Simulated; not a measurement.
# ZrS (rocksalt): response to moved atoms and strain, part 2 of 2

Aim: move atoms of ZrS (rocksalt) or strain its cell, and read the forces, the stress and the rise in energy.

DFT PBE, scalar-relativistic, plane waves, PAW. The steps go on from the part before.

### Step 5. All atoms moved at random (σ = 0.1 Å), cell strained at random (1 %)

input.yaml

```yaml
crystal:
  lattice:
    - [0.030110249, 2.5971494526, 2.597889258]
    - [2.6147088021, 0.0033223137, 2.6246771932]
    - [2.6215472321, 2.6307758179, -0.0035161163]
  atoms:
    - { symbol: Zr, position: [0.4614997466, 0.4934262407, 0.5312222689] }
    - { symbol: S, position: [0.0385002534, 0.0065737593, -0.0312222689] }
basis:
  ecutwfc: 420
  ecutrho_ratio: 4
kpoints:
  mp_grid: { grid: [12, 12, 12] }
hamiltonian:
  xc: pbe
scf:
  occupations: { method: gaussian, width: 0.05 }
output:
  forces: true
  stress: true
  eigenvalues: true
```

The run is started by

```bash
$ dft run input.yaml --threads 4 --pin off --max-ram 7168MiB --backend cpu --events-out ev --progress --plain --runs-dir out
```

The log of the run:

```text
Warning: RAYON_NUM_THREADS=4 ignored (pool sized by the plan → 4); use --threads N
Engine: dft, aarch64-unknown-linux-gnu
Pseudopotentials: kind: paw
Pseudopotential: Zr, paw, valence charge 12, recommended cutoff 420 eV (normal), Zr.paw
Pseudopotential: S, paw, valence charge 6, recommended cutoff 420 eV (normal), S.paw
Functional definition: PBE
  parameter kappa = 0.804
  parameter beta = 0.06672455060314922
  exchange = pbe_x(kappa = kappa, mu = beta*pi^2/3)
  correlation = pbe_c(beta = beta)
Crystal: 2 atoms, lattice volume = 35.534 Å³
Basis set: ecut = 420 eV, 705 PW (Γ), exchange–correlation on 50×50×50 points (8 copies of the dense FFT grid, shifted against one another)
Bands: 13, of which v1, the nominal top of the filled ones, is band 9 counted from 1 (8 counted from 0)
Symmetry: 1 space group operations
Space group: P1 (ITA 1), of the structure as read, at distance tolerance 3.3e-5 Å
k-points: 868 of 1728 (time reversal used)
Non-local potential: Zr, projectors of the file, l = 0: 3, l = 1: 2, l = 2: 2, l = 3: 2
Non-local potential: S, projectors of the file, l = 0: 2, l = 1: 2, l = 2: 2
PAW form: soft (Blöchl's): semilocal exchange-correlation on the pseudo side does not see the compensation charge
PAW one-centre angular grid: Zr, 590 points (default); XC on 64 Gauss nodes
PAW one-centre angular grid: S, 110 points (default); XC on 64 Gauss nodes
Initial density: superposition of atomic densities (neutral atoms: chi_scale 0, normalization atom), corrected by the library's trained network
Initial wavefunctions: pseudopotential atomic-orbital guess
Functional: x = pbe(κ = 0.804, μ = 0.2195149727645171), c = pbe(β = 0.06672455060314922)
SCF iter   1: F=—  HF=-5088.474515 eV  |F-HF|=—  |Δ(HF+E_count)|=         —  Δρ=2.52e-3  dr2=1.54e-3  ethr=1.77e-3  ⟨swp⟩=5.1  Hψ=65171  notcnv=0
preconditioner: auto → Kerker (q_TF=auto, 2.436 Å⁻¹)  [metal: Δε(μ)=0.002 eV  Ē_g=8.769 eV  σ=0.050 eV  W_gap=0.02  n_scr=14 (ndim 8)  ℏωp=19.7 eV  f_vac=0.000  D(μ)=1.13/eV (n_scr^D=8)]
SCF iter   2: F=—  HF=-5088.471612 eV  |F-HF|=—  |Δ(HF+E_count)|=   2.90e-3  Δρ=1.40e-3  dr2=5.23e-4  ethr=8.56e-6  ⟨swp⟩=2.5  Hψ=24463  notcnv=0
SCF iter   3: F=—  HF=-5088.471725 eV  |F-HF|=—  |Δ(HF+E_count)|=   1.13e-4  Δρ=3.65e-4  dr2=3.75e-5  ethr=2.91e-6  ⟨swp⟩=2.1  Hψ=15174  notcnv=0
SCF iter   4: F=—  HF=-5088.471720 eV  |F-HF|=—  |Δ(HF+E_count)|=   4.69e-6  Δρ=1.24e-4  dr2=3.93e-6  ethr=2.09e-7  ⟨swp⟩=2.8  Hψ=16291  notcnv=0
iter 5 did not close the SCF: its close was put off for the readings that it lacked (scf_convergence_deferred on its scf_iter line)
SCF iter   5: F=-5088.471721 eV  HF=-5088.471721 eV  |F-HF|=2.76e-9  |Δ(HF+E_count)|=   6.63e-7  Δρ=1.64e-5  dr2=9.10e-8  ethr=2.18e-8  ⟨swp⟩=2.8  Hψ=18764  notcnv=0
SCF iter   6: F=-5088.471721 eV  HF=-5088.471721 eV  |F-HF|=2.82e-10  |Δ(HF+E_count)|=   1.67e-8  Δρ=4.69e-6  dr2=6.55e-9  ethr=5.06e-10  ⟨swp⟩=2.8  Hψ=41313  notcnv=0
SCF 1 converged in 6 iterations: F = -5088.471721 eV  dr2 = 6.55e-9
SCF converged after 6 iterations
Free energy (F): -5088.471721 eV
Harris-Foulkes:  -5088.471721 eV  (|F-HF|=2.82e-10)
Internal energy: -5088.470310 eV  (E = F + TS)
E sigma→0 (E₀):  -5088.471016 eV
Entropy (-TS):   -0.001411 eV (-0.705 meV/atom)
Fermi energy:    14.776741 eV
--- Per-component energies (eV) ---
  E_band       = -67.423140
  E_kinetic    = 446.790317
  E_local      = -698.203779  (includes V_loc(G=0)·N_el)
  E_nonlocal   = 107.944193
  E_hartree    = 221.926593
  E_xc         = -261.643498
  E_vxc        = -282.380893  (∫ρ·V_xc dr)
  E_paw        = -3554.549876  (= ΣΔE_a)
  E_vpaw       = -85.425896  (= ΣTr[D̂ρ^β])
  E_aug_tail   = 0.000026  (compensation charges beyond the density's cutoff)
  E_ewald      = -1350.734287
  E_smearing   = -0.001411  (= −TS)
  E_closure    = 0.000000  (closes the sum)
  Σ components = -5088.471721   (vs F -5088.471721, Δ=0.00e0)
--- Forces (eV/Å), atoms counted from 1 ---
  atom   1  Zr    -0.81399712     0.16477599     1.64889196
  atom   2  S      0.81400196    -0.16477205    -1.64889794
  max |Σ_I F_I| component: 5.98e-6 eV/Å
--- Stress (GPa, compression-positive) ---
        4.036177      -0.122577       1.155863
       -0.122577      -0.528119      -0.035205
        1.155862      -0.035205      11.895273
  P = ⅓ Tr σ = 5.1344 GPa (51.344 kbar)
--- Band table (eV; the first three rows and the last of 868) ---
  k-point 0: bands = ["-35.0009", "-13.0261", "-12.9931", "-12.9632", "-1.0329", "10.7570", "10.8030", "10.9185", "13.4670", "13.8647", "14.3021", "14.5795", "15.0324"]
  k-point 1: bands = ["-34.9991", "-13.0375", "-13.0092", "-12.9659", "-0.9444", "10.2431", "10.6106", "10.8653", "13.5610", "13.9051", "14.0546", "15.1917", "15.4894"]
  k-point 2: bands = ["-34.9940", "-13.0986", "-13.0232", "-12.9726", "-0.6953", "9.3932", "10.1153", "10.4119", "13.8404", "14.0476", "14.2592", "16.2169", "16.4594"]
  k-point 867: bands = ["-34.9724", "-13.3869", "-13.0364", "-13.0066", "0.5292", "6.8264", "8.9066", "9.1134", "15.9105", "16.0871", "16.7136", "16.7447", "19.6514"]
```

Run time: 10 s. Hardware: 4 threads of Arm Neoverse V1, shared host; peak memory 0.75 GiB.

In short: volume 17.767 Å³/atom, pressure 5.13 GPa, metallic.

Forces on the atoms, as numbers:

```
atom  x (eV/Å)  y (eV/Å)  z (eV/Å)
 Zr1    -0.814     0.165     1.649
  S2     0.814    -0.165    -1.649
```

### Step 6. All atoms moved at random (σ = 0.03 Å), cell strained at random (1 %)

input.yaml

```yaml
crystal:
  lattice:
    - [-0.0468814505, 2.6263233334, 2.6305400139]
    - [2.5880021725, -0.0279314099, 2.6115899733]
    - [2.5640632563, 2.5834343767, -0.0039924937]
  atoms:
    - { symbol: Zr, position: [0.5046206277, 0.493432228, 0.5010942541] }
    - { symbol: S, position: [-0.0046206277, 0.006567772, -0.0010942541] }
basis:
  ecutwfc: 420
  ecutrho_ratio: 4
kpoints:
  mp_grid: { grid: [12, 12, 12] }
hamiltonian:
  xc: pbe
scf:
  occupations: { method: gaussian, width: 0.05 }
output:
  forces: true
  stress: true
  eigenvalues: true
```

The run is started by

```bash
$ dft run input.yaml --threads 4 --pin off --max-ram 7168MiB --backend cpu --events-out ev --progress --plain --runs-dir out
```

The log of the run:

```text
Warning: RAYON_NUM_THREADS=4 ignored (pool sized by the plan → 4); use --threads N
[... 9 set-up lines as earlier in the session ...]
Crystal: 2 atoms, lattice volume = 35.706 Å³
Basis set: ecut = 420 eV, 703 PW (Γ), exchange–correlation on 50×50×50 points (8 copies of the dense FFT grid, shifted against one another)
Bands: 13, of which v1, the nominal top of the filled ones, is band 9 counted from 1 (8 counted from 0)
[... 2 set-up lines as earlier in the session ...]
k-points: 868 of 1728 (time reversal used)
[... 8 set-up lines as earlier in the session ...]
SCF iter   1: F=—  HF=-5088.675519 eV  |F-HF|=—  |Δ(HF+E_count)|=         —  Δρ=1.53e-3  dr2=4.59e-4  ethr=1.77e-3  ⟨swp⟩=5.6  Hψ=142713  notcnv=0  defer=1
automatic band count: the SCF goes on with 17 bands, as 13 were too few: the levels above may hold too much charge
preconditioner: auto → Kerker (q_TF=auto, 2.434 Å⁻¹)  [metal: Δε(μ)=0.003 eV  Ē_g=11.544 eV  σ=0.050 eV  W_gap=0.03  n_scr=14 (ndim 8)  ℏωp=19.7 eV  f_vac=0.000  D(μ)=1.34/eV (n_scr^D=14)]
SCF iter   2: F=—  HF=-5088.673430 eV  |F-HF|=—  |Δ(HF+E_count)|=   2.09e-3  Δρ=9.80e-4  dr2=2.93e-4  ethr=2.55e-6  ⟨swp⟩=2.1  Hψ=27789  notcnv=0  defer=632
SCF iter   3: F=—  HF=-5088.673508 eV  |F-HF|=—  |Δ(HF+E_count)|=   7.84e-5  Δρ=3.59e-4  dr2=4.04e-5  ethr=1.63e-6  ⟨swp⟩=2.8  Hψ=19438  notcnv=0  defer=632
SCF iter   4: F=—  HF=-5088.673501 eV  |F-HF|=—  |Δ(HF+E_count)|=   6.91e-6  Δρ=6.45e-5  dr2=1.39e-6  ethr=2.24e-7  ⟨swp⟩=2.5  Hψ=17632  notcnv=0  defer=632
iter 5 did not close the SCF: its close was put off for the readings that it lacked (scf_convergence_deferred on its scf_iter line)
SCF iter   5: F=-5088.673501 eV  HF=-5088.673501 eV  |F-HF|=1.77e-8  |Δ(HF+E_count)|=   2.23e-7  Δρ=1.30e-5  dr2=5.43e-8  ethr=7.73e-9  ⟨swp⟩=1.8  Hψ=16301  notcnv=0  defer=632
SCF iter   6: F=-5088.673501 eV  HF=-5088.673501 eV  |F-HF|=7.31e-10  |Δ(HF+E_count)|=   2.35e-8  Δρ=2.49e-6  dr2=1.79e-9  ethr=3.01e-10  ⟨swp⟩=5.6  Hψ=65874  notcnv=0
SCF 1 converged in 6 iterations: F = -5088.673501 eV  dr2 = 1.79e-9
SCF converged after 6 iterations
Free energy (F): -5088.673501 eV
Harris-Foulkes:  -5088.673501 eV  (|F-HF|=7.31e-10)
Internal energy: -5088.671835 eV  (E = F + TS)
E sigma→0 (E₀):  -5088.672668 eV
Entropy (-TS):   -0.001666 eV (-0.833 meV/atom)
Fermi energy:    14.812334 eV
--- Per-component energies (eV) ---
  E_band       = -68.820405
  E_kinetic    = 445.103730
  E_local      = -691.747175  (includes V_loc(G=0)·N_el)
  E_nonlocal   = 107.753504
  E_hartree    = 218.550279
  E_xc         = -261.152182
  E_vxc        = -281.737840  (∫ρ·V_xc dr)
  E_paw        = -3554.429991  (= ΣΔE_a)
  E_vpaw       = -85.293139  (= ΣTr[D̂ρ^β])
  E_aug_tail   = 0.000027  (compensation charges beyond the density's cutoff)
  E_ewald      = -1352.750028
  E_smearing   = -0.001666  (= −TS)
  E_closure    = 0.000000  (closes the sum)
  Σ components = -5088.673501   (vs F -5088.673501, Δ=0.00e0)
--- Forces (eV/Å), atoms counted from 1 ---
  atom   1  Zr     0.15736686    -0.13877934     0.04189517
  atom   2  S     -0.15736532     0.13877791    -0.04189456
  max |Σ_I F_I| component: 1.54e-6 eV/Å
--- Stress (GPa, compression-positive) ---
        1.715828       0.638658       0.252594
        0.638658      -0.395278      -0.178771
        0.252594      -0.178771      -0.898185
  P = ⅓ Tr σ = 0.1408 GPa (1.408 kbar)
--- Band table (eV; the first three rows and the last of 868) ---
  k-point 0: bands = ["-35.1427", "-13.1316", "-13.1081", "-13.0955", "-1.1025", "11.1674", "11.2491", "11.3359", "13.3187", "13.4536", "13.6244", "14.1353", "14.1783", "16.7991", "22.0239", "26.9420", "27.0381"]
  k-point 1: bands = ["-35.1408", "-13.1371", "-13.1240", "-13.1047", "-1.0114", "10.7178", "10.8745", "10.9595", "13.4665", "13.6011", "13.7793", "14.6076", "14.6635", "17.2160", "22.3335", "26.4636", "26.6573"]
  k-point 2: bands = ["-35.1355", "-13.1987", "-13.1367", "-13.1131", "-0.7544", "9.7074", "10.1871", "10.2971", "13.8516", "13.9470", "14.0885", "15.6891", "15.7542", "18.1997", "22.9635", "25.4941", "25.7064"]
  k-point 867: bands = ["-35.1133", "-13.4719", "-13.1590", "-13.1454", "0.5093", "6.7479", "8.6643", "8.8004", "16.2082", "16.4269", "16.6960", "16.7718", "20.3033", "20.4972", "20.6864", "20.8688", "25.1649"]
```

Wall time 15 s (4 threads of Arm Neoverse V1, shared host); peak memory 0.84 GiB.

In short: volume 17.853 Å³/atom, pressure 0.14 GPa, no gap.

Forces on the atoms, as numbers:

```
atom  x (eV/Å)  y (eV/Å)  z (eV/Å)
 Zr1     0.157    -0.139     0.042
  S2    -0.157     0.139    -0.042
```

### Step 7. Results

The summary covers parts 1 to 2.

| change | change of free energy (meV/atom) | largest force (eV/Å) | largest change of stress (GPa) |
| --- | --- | --- | --- |
| atom 1 (Zr) moved 0.05 Å along x | 2.92 | 0.240 | 0.54 |
| atom 2 (S) moved 0.2 Å along z | 53.94 | 1.214 | 8.64 |
| strain e3 = -0.02, atoms carried along | 7.62 | 0.000 | 7.19 |
| all atoms moved at random (σ = 0.1 Å), cell strained at random (1 %) | 104.78 | 1.846 | 11.90 |
| all atoms moved at random (σ = 0.03 Å), cell strained at random (1 %) | 3.89 | 0.214 | 1.72 |

Moving atom 1 by 0.05 Å meets a restoring force of 0.240 eV/Å along the move, a force constant of about 4.8 eV/Å². Moving atom 2 by 0.20 Å meets a restoring force of 1.214 eV/Å along the move, a force constant of about 6.1 eV/Å². The strain e3 = -0.02 changes that stress component by +7.19 GPa (compression positive), a ratio of 360 GPa; that is a secant over a finite strain with the atoms carried along, not the elastic constant. No change lowers the energy by more than 0.5 meV/atom; other distortions weren't tried.
